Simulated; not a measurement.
# ScAl: from a guess to a relaxed structure

The task: take a trial cell of ScAl to zero force and stress.

Method: DFT PBE, scalar-relativistic, plane waves, PAW.

### 1 The starting structure

Symmetry: P6/mmm, No. 191, hexagonal system. The conventional cell has a = 3.226 Å, b = 3.226 Å, c = 4.545 Å, α = 90.00°, β = 90.00°, γ = 120.00°. Around Sc (site symmetry 6/mmm) lie 2 Al at 2.27 Å. Al (site symmetry 6/mmm) has 2 Sc at 2.27 Å as nearest neighbours.

Coordinates:

```cif
data_structure
_symmetry_space_group_name_H-M 'P6/mmm'
_symmetry_Int_Tables_number 191
_cell_length_a 3.2261
_cell_length_b 3.2261
_cell_length_c 4.5447
_cell_angle_alpha 90.000
_cell_angle_beta 90.000
_cell_angle_gamma 120.000
_cell_volume 40.96
loop_
_atom_site_label
_atom_site_type_symbol
_atom_site_symmetry_multiplicity
_atom_site_Wyckoff_symbol
_atom_site_fract_x
_atom_site_fract_y
_atom_site_fract_z
_atom_site_occupancy
Sc1 Sc 1 a 0.00000 0.00000 0.00000 1
Al1 Al 1 b 0.00000 0.00000 0.50000 1
```

The cell is invented: random cell by space group and Wyckoff sites (P6/mmm, No. 191). Its size is a rough estimate.

### 2 A first look at the guess

The input, input.yaml:

```yaml
crystal:
  lattice:
    - [3.22607552, 0.0, 0.0]
    - [-1.61303776, 2.79386335, 0.0]
    - [0.0, 0.0, 4.54473445]
  atoms:
    - { symbol: Sc, position: [0.0, 0.0, 0.0] }
    - { symbol: Al, position: [0.0, 0.0, 0.5] }
basis:
  ecutwfc: 420
kpoints:
  mp_grid: { grid: [6, 6, 4] }
hamiltonian:
  xc: pbe
scf:
  occupations: { method: gaussian, width: 0.1 }
  lower_state_search: "off"
output:
  forces: true
  stress: true
  eigenvalues: true
```

On the command line:

```bash
$ dft run input.yaml --threads 1 --pin off --max-ram 2560MiB --backend cpu --events-out ev --progress --plain --runs-dir out
```

The program printed, shortened:

```text
Warning: RAYON_NUM_THREADS=1 ignored (pool sized by the plan → 1); use --threads N
[...]
Pseudopotentials: kind: paw
Pseudopotential: Sc, paw, valence charge 11, recommended cutoff 420 eV (normal), Sc.paw
Pseudopotential: Al, paw, valence charge 3, recommended cutoff 420 eV (normal), Al.paw
Functional definition: PBE
[...]
Crystal: 2 atoms, lattice volume = 40.963 Å³
Basis set: ecut = 420 eV, 807 PW (Γ), exchange–correlation on 48×48×64 points (8 copies of the dense FFT grid, shifted against one another)
Bands: 11, of which v1, the nominal top of the filled ones, is band 7 counted from 1 (6 counted from 0)
Symmetry: 24 space group operations
Space group: P6/mmm (ITA 191), of the structure as read, at distance tolerance 3.4e-5 Å
k-points: 21 of 144
[...]
SCF iter   1: F=—  HF=-2670.307672 eV  |F-HF|=—  |Δ(HF+E_count)|=         —  Δρ=7.96e-3  dr2=2.05e-2  ethr=1.77e-3  ⟨swp⟩=5.1  Hψ=1318  notcnv=0
[...]
SCF iter   6: F=-2670.307158 eV  HF=-2670.307158 eV  |F-HF|=3.51e-8  |Δ(HF+E_count)|=   4.85e-7  Δρ=9.84e-6  dr2=5.55e-8  ethr=7.14e-10  ⟨swp⟩=3.1  Hψ=834  notcnv=0
[...]
SCF converged after 6 iterations
Free energy (F): -2670.307158 eV
[...]
E sigma→0 (E₀):  -2670.295703 eV
Entropy (-TS):   -0.022910 eV (-11.455 meV/atom)
Fermi energy:    8.359296 eV
[...]
--- Forces (eV/Å), atoms counted from 1 ---
  atom   1  Sc     0.00000000    -0.00000000     0.00000000
  atom   2  Al     0.00000000     0.00000000     0.00000000
[...]
--- Stress (GPa, compression-positive) ---
       -7.965875       0.000000       0.000000
       -0.000000      -7.965875       0.000000
        0.000000       0.000000      77.195079
  P = ⅓ Tr σ = 20.4211 GPa (204.211 kbar)
--- Band table (eV; the first three rows and the last of 21) ---
  k-point 0: bands = ["-40.3633", "-19.2358", "-18.8820", "-18.8820", "0.5729", "7.0845", "8.2608", "10.4731", "10.4731", "11.3756", "11.3756"]
[...]
```

Run time: 1.4 s. Hardware: 1 thread of Intel Xeon Platinum 8259CL at 2.50GHz (Skylake/Cascade Lake), shared host; peak memory 0.34 GiB.

Read-out: pressure 20.4 GPa, largest force 0.00 eV/Å, gap on this mesh none (metal). A guess like this is first relaxed loosely on the coarse mesh.

### 3 Rough relaxation on the coarse mesh

Edit input.yaml of step 2 so:

```diff
@@ -21 +21,6 @@
   eigenvalues: true
+relax:
+  adjacent_minimum: "off"
+  f_tol: 0.04
+  max_steps: 70
+  cell: { stress_tol: 0.4 }
```

On the command line:

```bash
$ dft run input.yaml --threads 1 --pin off --max-ram 2560MiB --backend cpu --events-out ev --progress --plain --runs-dir out
```

The program printed:

```text
Warning: RAYON_NUM_THREADS=1 ignored (pool sized by the plan → 1); use --threads N
Engine: dft, x86_64-unknown-linux-gnu
Pseudopotentials: kind: paw
Pseudopotential: Sc, paw, valence charge 11, recommended cutoff 420 eV (normal), Sc.paw
Pseudopotential: Al, paw, valence charge 3, recommended cutoff 420 eV (normal), Al.paw
Functional definition: PBE
  parameter kappa = 0.804
  parameter beta = 0.06672455060314922
  exchange = pbe_x(kappa = kappa, mu = beta*pi^2/3)
  correlation = pbe_c(beta = beta)
Crystal: 2 atoms, lattice volume = 40.963 Å³
Basis set: ecut = 420 eV, 807 PW (Γ), exchange–correlation on 48×48×64 points (8 copies of the dense FFT grid, shifted against one another)
Bands: 11, of which v1, the nominal top of the filled ones, is band 7 counted from 1 (6 counted from 0)
Symmetry: 24 space group operations
Space group: P6/mmm (ITA 191), of the structure as read, at distance tolerance 3.4e-5 Å
k-points: 21 of 144
Non-local potential: Sc, projectors of the file, l = 0: 3, l = 1: 2, l = 2: 3, l = 3: 1
Non-local potential: Al, projectors of the file, l = 0: 2, l = 1: 2, l = 2: 1
PAW form: soft (Blöchl's): semilocal exchange-correlation on the pseudo side does not see the compensation charge
PAW one-centre angular grid: Sc, 590 points (default); XC on 64 Gauss nodes
PAW one-centre angular grid: Al, 110 points (default); XC on 64 Gauss nodes
Initial density: superposition of atomic densities (neutral atoms: chi_scale 0, normalization atom), corrected by the library's trained network
Initial wavefunctions: pseudopotential atomic-orbital guess
Functional: x = pbe(κ = 0.804, μ = 0.2195149727645171), c = pbe(β = 0.06672455060314922)
SCF iter   1: F=—  HF=-2670.307671 eV  |F-HF|=—  |Δ(HF+E_count)|=         —  Δρ=7.96e-3  dr2=2.04e-2  ethr=1.77e-3  ⟨swp⟩=5.1  Hψ=1318  notcnv=0
preconditioner: auto → none  [metal: Δε(μ)=0.030 eV  Ē_g=4.266 eV  σ=0.100 eV  W_gap=0.17  n_scr=8 (ndim 8)  ℏωp=14.2 eV  f_vac=0.000  D(μ)=4.55/eV (n_scr^D=54)  sad-step TF]
SCF iter   2: F=—  HF=-2670.307800 eV  |F-HF|=—  |Δ(HF+E_count)|=   1.28e-4  Δρ=4.84e-3  dr2=1.01e-2  ethr=1.46e-4  ⟨swp⟩=1.0  Hψ=399  notcnv=0
SCF iter   3: F=—  HF=-2670.307255 eV  |F-HF|=—  |Δ(HF+E_count)|=   5.44e-4  Δρ=5.92e-4  dr2=2.69e-4  ethr=7.18e-5  ⟨swp⟩=2.0  Hψ=269  notcnv=0
SCF iter   4: F=—  HF=-2670.307209 eV  |F-HF|=—  |Δ(HF+E_count)|=   4.66e-5  Δρ=2.03e-4  dr2=3.94e-5  ethr=1.92e-6  ⟨swp⟩=2.1  Hψ=291  notcnv=0
SCF iter   5: F=—  HF=-2670.307159 eV  |F-HF|=—  |Δ(HF+E_count)|=   5.01e-5  Δρ=5.34e-5  dr2=2.99e-6  ethr=2.81e-7  ⟨swp⟩=1.3  Hψ=242  notcnv=0
SCF iter   6: F=-2670.307158 eV  HF=-2670.307158 eV  |F-HF|=3.14e-8  |Δ(HF+E_count)|=   4.70e-7  Δρ=9.74e-6  dr2=5.10e-8  ethr=7.14e-10  ⟨swp⟩=3.1  Hψ=837  notcnv=0
SCF 1 converged in 6 iterations: F = -2670.307158 eV  dr2 = 5.10e-8
relax step   1: F+E_penalty+E_count = -2670.30715819 eV  Δ(F+E_penalty+E_count) = +0.000e0 eV  max|allowed force component| = 2.054e-32 eV/Å  Δτ_max = 0.0000 Å  P = +20.421 GPa  Ω = 40.963 Å³  (6 SCF iters, dr2 threshold 1.00e-7 eV, accepted)
Crystal: 2 atoms, lattice volume = 42.284 Å³
Basis set: ecut = 420 eV, 843 PW (Γ), exchange–correlation on 48×48×64 points (8 copies of the dense FFT grid, shifted against one another)
Initial density: handed on by an earlier stage of this run
Initial wavefunctions: those handed on with the density
iter 1 solved again at ethr=3.05e-4 eV; its pass at ethr=3.10e-3 eV (dr2=4.27e-2 eV) is discarded
SCF iter   1: F=—  HF=-2671.166407 eV  |F-HF|=—  |Δ(HF+E_count)|=         —  Δρ=9.43e-3  dr2=4.29e-2  ethr=3.05e-4  ⟨swp⟩=1.0  Hψ=1688  notcnv=0
preconditioner: auto → none  [metal: Δε(μ)=0.047 eV  Ē_g=4.331 eV  σ=0.100 eV  W_gap=0.25  n_scr=8 (ndim 8)  ℏωp=14.0 eV  f_vac=0.000  D(μ)=4.34/eV (n_scr^D=54)]
SCF iter   2: F=—  HF=-2671.155881 eV  |F-HF|=—  |Δ(HF+E_count)|=   1.05e-2  Δρ=2.78e-3  dr2=4.49e-3  ethr=3.05e-4  ⟨swp⟩=2.4  Hψ=353  notcnv=0
SCF iter   3: F=—  HF=-2671.155462 eV  |F-HF|=—  |Δ(HF+E_count)|=   4.19e-4  Δρ=9.01e-4  dr2=2.95e-4  ethr=3.21e-5  ⟨swp⟩=1.7  Hψ=257  notcnv=0
SCF iter   4: F=—  HF=-2671.155446 eV  |F-HF|=—  |Δ(HF+E_count)|=   1.64e-5  Δρ=2.52e-4  dr2=2.02e-5  ethr=2.11e-6  ⟨swp⟩=2.4  Hψ=316  notcnv=0
SCF iter   5: F=—  HF=-2671.155406 eV  |F-HF|=—  |Δ(HF+E_count)|=   4.00e-5  Δρ=2.59e-5  dr2=1.23e-7  ethr=1.44e-7  ⟨swp⟩=2.4  Hψ=330  notcnv=0
SCF iter   6: F=-2671.155406 eV  HF=-2671.155406 eV  |F-HF|=4.64e-9  |Δ(HF+E_count)|=   5.67e-8  Δρ=5.43e-6  dr2=9.27e-9  ethr=8.78e-10  ⟨swp⟩=2.0  Hψ=785  notcnv=0
the search or the solves at the SCF's close seem to have found levels that the self-consistency loop had missed (the run counts 1). By its estimate they hold under 1e-12 electrons; where the run keeps them, the occupations were computed again with them
SCF 2 converged in 6 iterations: F = -2671.155406 eV  dr2 = 9.27e-9
relax step   2: F+E_penalty+E_count = -2671.15540561 eV  Δ(F+E_penalty+E_count) = -8.482e-1 eV  max|allowed force component| = 1.233e-32 eV/Å  Δτ_max = 0.0000 Å  P = +13.749 GPa  Ω = 42.284 Å³  energy of the carried Pulay correction = -3.062e-4 eV  (6 SCF iters, dr2 threshold 2.00e-7 eV, accepted)
Crystal: 2 atoms, lattice volume = 43.328 Å³
Basis set: ecut = 420 eV, 857 PW (Γ), exchange–correlation on 48×48×64 points (8 copies of the dense FFT grid, shifted against one another)
iter 1 solved again at ethr=2.04e-4 eV; its pass at ethr=3.10e-3 eV (dr2=2.85e-2 eV) is discarded
SCF iter   1: F=—  HF=-2671.763307 eV  |F-HF|=—  |Δ(HF+E_count)|=         —  Δρ=7.59e-3  dr2=2.87e-2  ethr=2.04e-4  ⟨swp⟩=1.0  Hψ=1683  notcnv=0
preconditioner: auto → none  [insulator: Δε(μ)=0.112 eV  Ē_g=4.292 eV  σ=0.100 eV  W_gap=0.56  n_scr=2 (ndim 8)  ℏωp=13.8 eV  f_vac=0.000  D(μ)=2.45/eV (n_scr^D=22)  ε∞_Penn≈11.4]
SCF iter   2: F=—  HF=-2671.755797 eV  |F-HF|=—  |Δ(HF+E_count)|=   7.51e-3  Δρ=2.22e-3  dr2=2.86e-3  ethr=2.04e-4  ⟨swp⟩=1.9  Hψ=287  notcnv=0
SCF iter   3: F=—  HF=-2671.755495 eV  |F-HF|=—  |Δ(HF+E_count)|=   3.02e-4  Δρ=5.68e-4  dr2=1.09e-4  ethr=2.04e-5  ⟨swp⟩=2.0  Hψ=272  notcnv=0
SCF iter   4: F=—  HF=-2671.755552 eV  |F-HF|=—  |Δ(HF+E_count)|=   5.72e-5  Δρ=2.01e-4  dr2=1.10e-5  ethr=7.81e-7  ⟨swp⟩=2.3  Hψ=316  notcnv=0
iter 5 did not close the SCF: its close was put off for the readings that it lacked (scf_convergence_deferred on its scf_iter line)
SCF iter   5: F=-2671.755555 eV  HF=-2671.755555 eV  |F-HF|=6.20e-9  |Δ(HF+E_count)|=   3.08e-6  Δρ=1.32e-5  dr2=5.10e-8  ethr=7.85e-8  ⟨swp⟩=2.2  Hψ=317  notcnv=0
SCF iter   6: F=-2671.755555 eV  HF=-2671.755555 eV  |F-HF|=1.41e-10  |Δ(HF+E_count)|=   1.14e-8  Δρ=2.42e-6  dr2=1.60e-9  ethr=3.64e-10  ⟨swp⟩=1.7  Hψ=747  notcnv=0
SCF 3 converged in 6 iterations: F = -2671.755555 eV  dr2 = 1.60e-9
relax step   3: F+E_penalty+E_count = -2671.75555484 eV  Δ(F+E_penalty+E_count) = -6.001e-1 eV  max|allowed force component| = 4.465e-32 eV/Å  Δτ_max = 0.0000 Å  P = +8.674 GPa  Ω = 43.328 Å³  energy of the carried Pulay correction = -5.436e-4 eV  (6 SCF iters, dr2 threshold 2.00e-7 eV, accepted)
[... 12 lines left out ...]
relax step   4: F+E_penalty+E_count = -2672.14581563 eV  Δ(F+E_penalty+E_count) = -3.903e-1 eV  max|allowed force component| = 3.081e-33 eV/Å  Δτ_max = 0.0000 Å  P = +4.871 GPa  Ω = 44.048 Å³  energy of the carried Pulay correction = -7.068e-4 eV  (6 SCF iters, dr2 threshold 2.00e-7 eV, accepted)
[... 12 lines left out ...]
relax step   5: F+E_penalty+E_count = -2672.37910751 eV  Δ(F+E_penalty+E_count) = -2.333e-1 eV  max|allowed force component| = 2.054e-33 eV/Å  Δτ_max = 0.0000 Å  P = +2.639 GPa  Ω = 44.122 Å³  energy of the carried Pulay correction = -7.312e-4 eV  (6 SCF iters, dr2 threshold 2.00e-7 eV, accepted)
[... 12 lines left out ...]
relax step   6: F+E_penalty+E_count = -2672.46155563 eV  Δ(F+E_penalty+E_count) = -8.245e-2 eV  max|allowed force component| = 3.698e-32 eV/Å  Δτ_max = 0.0000 Å  P = +0.277 GPa  Ω = 45.288 Å³  energy of the carried Pulay correction = -9.848e-4 eV  (6 SCF iters, dr2 threshold 2.00e-7 eV, accepted)
[... 12 lines left out ...]
relax step   7: F+E_penalty+E_count = -2672.46467677 eV  Δ(F+E_penalty+E_count) = -3.121e-3 eV  max|allowed force component| = 7.190e-33 eV/Å  Δτ_max = 0.0000 Å  P = -0.004 GPa  Ω = 45.364 Å³  energy of the carried Pulay correction = -1.002e-3 eV  (6 SCF iters, dr2 threshold 2.00e-7 eV, accepted)
[... 11 lines left out ...]
relax step   8: F+E_penalty+E_count = -2672.48256381 eV  Δ(F+E_penalty+E_count) = -1.789e-2 eV  max|allowed force component| = 1.643e-32 eV/Å  Δτ_max = 0.0000 Å  P = +0.471 GPa  Ω = 45.364 Å³  stress off target by 1.35e0 GPa  SCF on the basis re-selected at this cell (its energy is not comparable with the rows above)  (6 SCF iters)
[... 13 lines left out ...]
relax step   9: F+E_penalty+E_count = -2672.48395885 eV  Δ(F+E_penalty+E_count) = -1.395e-3 eV  max|allowed force component| = 1.130e-32 eV/Å  Δτ_max = 0.0000 Å  P = +0.016 GPa  Ω = 45.789 Å³  energy of the carried Pulay correction = -8.716e-5 eV  (6 SCF iters, dr2 threshold 2.00e-7 eV, accepted)
iter 1 solved again at ethr=5.21e-8 eV; its pass at ethr=3.10e-3 eV (dr2=7.30e-6 eV) is discarded
SCF iter   1: F=—  HF=-2672.484051 eV  |F-HF|=—  |Δ(HF+E_count)|=         —  Δρ=1.30e-5  dr2=1.24e-8  ethr=5.21e-8  ⟨swp⟩=2.9  Hψ=1884  notcnv=0
preconditioner: auto → none  [metal: Δε(μ)=0.034 eV  Ē_g=4.177 eV  σ=0.100 eV  W_gap=0.19  n_scr=4 (ndim 8)  ℏωp=13.4 eV  f_vac=0.000  D(μ)=2.75/eV (n_scr^D=36)]
SCF iter   2: F=—  HF=-2672.484045 eV  |F-HF|=—  |Δ(HF+E_count)|=   6.09e-6  Δρ=6.36e-6  dr2=2.70e-9  ethr=8.87e-11  ⟨swp⟩=2.0  Hψ=381  notcnv=0
iter 3 did not close the SCF: its close was put off for the readings that it lacked (scf_convergence_deferred on its scf_iter line)
SCF iter   3: F=-2672.484045 eV  HF=-2672.484045 eV  |F-HF|=3.82e-9  |Δ(HF+E_count)|=   2.26e-8  Δρ=2.43e-6  dr2=3.82e-10  ethr=1.93e-11  ⟨swp⟩=2.2  Hψ=379  notcnv=0
iter 4 did not close the SCF: its close was put off for the readings that it lacked (scf_convergence_deferred on its scf_iter line)
SCF iter   4: F=-2672.484045 eV  HF=-2672.484045 eV  |F-HF|=4.55e-12  |Δ(HF+E_count)|=   3.90e-9  Δρ=2.20e-7  dr2=3.37e-11  ethr=2.73e-12  ⟨swp⟩=2.0  Hψ=295  notcnv=0
iter 5 did not close the SCF: its close was put off for the readings that it lacked (scf_convergence_deferred on its scf_iter line)
SCF iter   5: F=-2672.484045 eV  HF=-2672.484045 eV  |F-HF|=1.36e-12  |Δ(HF+E_count)|=  1.27e-11  Δρ=4.70e-8  dr2=3.24e-13  ethr=1.00e-12  ⟨swp⟩=1.1  Hψ=233  notcnv=0
SCF iter   6: F=-2672.484045 eV  HF=-2672.484045 eV  |F-HF|=0.00e0  |Δ(HF+E_count)|=  1.82e-12  Δρ=9.21e-9  dr2=3.91e-14  ethr=1.00e-12  ⟨swp⟩=1.0  Hψ=546  notcnv=0
SCF 10 converged in 6 iterations: F = -2672.484045 eV  dr2 = 3.91e-14
relax step  10: F+E_penalty+E_count = -2672.48404458 eV  Δ(F+E_penalty+E_count) = -8.573e-5 eV  max|allowed force component| = 1.207e-32 eV/Å  Δτ_max = 0.0000 Å  P = +0.016 GPa  Ω = 45.789 Å³  stress off target by 1.14e-1 GPa  SCF on the basis re-selected at this cell (its energy is not comparable with the rows above)  (6 SCF iters)
basis re-selected at this cell: Δ(F+E_penalty+E_count) = -8.573e-5 eV, ΔP = -0.001 GPa vs the last step (what re-selecting the basis moved, of the pressure what is left beyond the Pulay correction that the steps carried, after the strain that the cell walked since its last selection, with what the two solves' SCF thresholds leave and, on support functions, any second-order correction that the steps lacked; it is no measure of the basis error at this ecutwfc). This SCF's stress stands 1.14e-1 GPa from its target on what of the cell is left free (relax.cell.stress_tol is 4.00e-1 GPa) and its largest allowed force component is 1.21e-32 eV/Å (relax.f_tol is 4.00e-2 eV/Å): within both
SCF converged after 6 iterations
Free energy (F): -2672.484045 eV
Harris-Foulkes:  -2672.484045 eV  (|F-HF|=0.00e0)
Internal energy: -2672.470289 eV  (E = F + TS)
E sigma→0 (E₀):  -2672.477167 eV
Entropy (-TS):   -0.013755 eV (-6.878 meV/atom)
Fermi energy:    7.361773 eV
--- Per-component energies (eV) ---
  E_band       = -176.627537
  E_kinetic    = 281.587770
  E_local      = -1148.558542  (includes V_loc(G=0)·N_el)
  E_nonlocal   = 95.789365
  E_hartree    = 435.660551
  E_xc         = -142.557563
  E_vxc        = -156.094191  (∫ρ·V_xc dr)
  E_paw        = -1423.351582  (= ΣΔE_a)
  E_vpaw       = -120.673057  (= ΣTr[D̂ρ^β])
  E_aug_tail   = 0.000009  (compensation charges beyond the density's cutoff)
  E_ewald      = -771.040297
  E_smearing   = -0.013755  (= −TS)
  E_closure    = 0.000000  (closes the sum)
  Σ components = -2672.484045   (vs F -2672.484045, Δ=0.00e0)
--- Forces (eV/Å), atoms counted from 1 ---
  atom   1  Sc     0.00000000    -0.00000000     0.00000000
  atom   2  Al    -0.00000000    -0.00000000     0.00000000
  max |Σ_I F_I| component: 2.52e-32 eV/Å
--- Stress (GPa, compression-positive) ---
       -0.033441       0.000000       0.000000
       -0.000000      -0.033441       0.000000
        0.000000       0.000000       0.113865
  P = ⅓ Tr σ = 0.0157 GPa (0.157 kbar)
--- Band table (eV; the first three rows and the last of 21) ---
  k-point 0: bands = ["-41.9038", "-20.5525", "-20.2438", "-20.2438", "-0.4507", "4.8297", "5.1236", "9.2473", "9.2473", "9.3655", "10.9340"]
  k-point 1: bands = ["-41.9037", "-20.5531", "-20.2438", "-20.2438", "-0.2677", "3.5121", "6.1442", "9.2494", "9.2494", "10.0920", "10.9234"]
  k-point 2: bands = ["-41.9037", "-20.5537", "-20.2438", "-20.2438", "-0.0375", "2.7969", "6.4848", "9.2516", "9.2516", "10.9130", "10.9130"]
  k-point 20: bands = ["-41.7955", "-20.6613", "-20.6613", "-20.4464", "6.3102", "6.3102", "6.7070", "7.7501", "7.7501", "8.0074", "9.8980"]
--- Relaxed structure (8 steps of the walk, 8 accepted, 2 SCFs on fresh bases) ---
  F+E_penalty+E_count = -2672.48404458 eV   max|allowed force component| = 1.207e-32 eV/Å   (the final SCF, on the basis selected at the relaxed cell)
  cell:  # Å, volume = 45.7888 Å³
    - [3.0344770497215445, 0.0, 0.0]
    - [-1.5172385248607723, 2.627934212259713, 0.0]
    - [0.0, 0.0, 5.741966322114509]
  atoms:
    - { symbol: Sc, position: [-2.0828461352056087e-38, 2.692745813332818e-37, 0.0] }
    - { symbol: Al, position: [2.0828461352056087e-38, -2.692745813332818e-37, 0.5] }
```

Run time: 14 s. Hardware: 1 thread of Intel Xeon Platinum 8259CL at 2.50GHz (Skylake/Cascade Lake), shared host; peak memory 0.36 GiB.

Step by step:

```
step  energy from step 1 (eV/cell)  largest force component (eV/Å)  pressure (GPa)  volume (Å³)
   1                        0.0000                          0.0000           20.42        40.96
   2                       -0.8482                          0.0000           13.75        42.28
   3                       -1.4484                          0.0000            8.67        43.33
   4                       -1.8387                          0.0000            4.87        44.05
   5                       -2.0720                          0.0000            2.64        44.12
   6                       -2.1544                          0.0000            0.28        45.29
   7                       -2.1575                          0.0000            0.00        45.36
   8                       -2.1754                          0.0000            0.47        45.36
   9                       -2.1768                          0.0000            0.02        45.79
  10                       -2.1769                          0.0000            0.02        45.79
```

Step 1 is the start. Steps 8, 10 each repeat the geometry before them on a plane-wave basis chosen anew, so the energy can jump there without any move.

|  | before | after | change |
| --- | --- | --- | --- |
| a (Å) | 3.226 | 3.034 | -5.9 % |
| b (Å) | 3.226 | 3.034 | -5.9 % |
| c (Å) | 4.545 | 5.742 | +26.3 % |
| volume (Å³/atom) | 20.48 | 22.89 | +11.8 % |
| shortest distance (Å) | 2.272 | 2.871 | +26.3 % |
| space group (0.01 Å) | P6/mmm | P6/mmm | same |

The run keeps the 24 symmetry operations of the start, so it could not have lowered the symmetry.

### 4 Spin check on a coarse mesh

The input, input.yaml:

```yaml
crystal:
  lattice:
    - [3.0344770497, 0.0, 0.0]
    - [-1.5172385249, 2.6279342123, 0.0]
    - [0.0, 0.0, 5.7419663221]
  atoms:
    - { symbol: Sc, position: [0.0, 0.0, 0.0], spin: 1.0 }
    - { symbol: Al, position: [0.0, 0.0, 0.5] }
basis:
  ecutwfc: 420
kpoints:
  mp_grid: { grid: [6, 6, 4] }
hamiltonian:
  xc: pbe
scf:
  occupations: { method: gaussian, width: 0.1 }
  lower_state_search: "off"
output:
  forces: true
  stress: true
  eigenvalues: true
  populations: true
magnetization:
  spin_polarized: true
```

On the command line:

```bash
$ dft run input.yaml --threads 1 --pin off --max-ram 2560MiB --backend cpu --events-out ev --progress --plain --runs-dir out
```

The program printed, shortened:

```text
[...]
SCF converged after 21 iterations
Magnetization: 0.0000 μB (7.0000 up, 7.0000 down)
Absolute magnetization: 0.0000 μB (∫|ρ↑−ρ↓|, with the PAW one-centre terms)
Spin contamination: 0.0000 ħ² per cell (⟨S²⟩ above its minimum at these occupations)
Per-site moments (μB) at R_I (Å): [(2.1185034262817418e-5, 1.184280553933125), (1.0559662914839545e-6, 1.184280553933125)]
Free energy (F): -2672.484045 eV
[...]
E sigma→0 (E₀):  -2672.477167 eV
Entropy (-TS):   -0.013755 eV (-6.878 meV/atom)
Fermi energy:    7.361774 eV
[...]
--- Forces (eV/Å), atoms counted from 1 ---
  atom   1  Sc     0.00000000    -0.00000000     0.00000000
  atom   2  Al     0.00000000    -0.00000000     0.00000000
[...]
--- Stress (GPa, compression-positive) ---
       -0.033433       0.000000       0.000000
        0.000000      -0.033433       0.000000
        0.000000       0.000000       0.113862
  P = ⅓ Tr σ = 0.0157 GPa (0.157 kbar)
--- Band table (eV; the first three rows and the last of 42) ---
  k-point 0 ↑: bands = ["-41.9038", "-20.5525", "-20.2438", "-20.2438", "-0.4507", "4.8297", "5.1236", "9.2473", "9.2473", "9.3655", "10.9340", "10.9340"]
[...]
--- Löwdin populations: 2 sites ---
  site symbol       q [e]    m [muB]
     0     Sc     10.6428     0.0000
     1     Al      3.2701     0.0000
  spilling = 0.006222 (of n_electrons = 14.000000)
```

Run time: 5.2 s. Hardware: 1 thread of Intel Xeon Platinum 8259CL at 2.50GHz (Skylake/Cascade Lake), shared host; peak memory 0.35 GiB.

Per atom:

```tsv
atom	Löwdin electrons
Sc1	10.64
Al2	3.27
```

The same cell is solved with trial moments on Sc. The largest site moment that stays is 0.00 μB and the cell's total 0.00 μB. The workflow keeps spin only above 0.25 μB on a site, so the next run goes without spin.

[end of part 1 of 2]
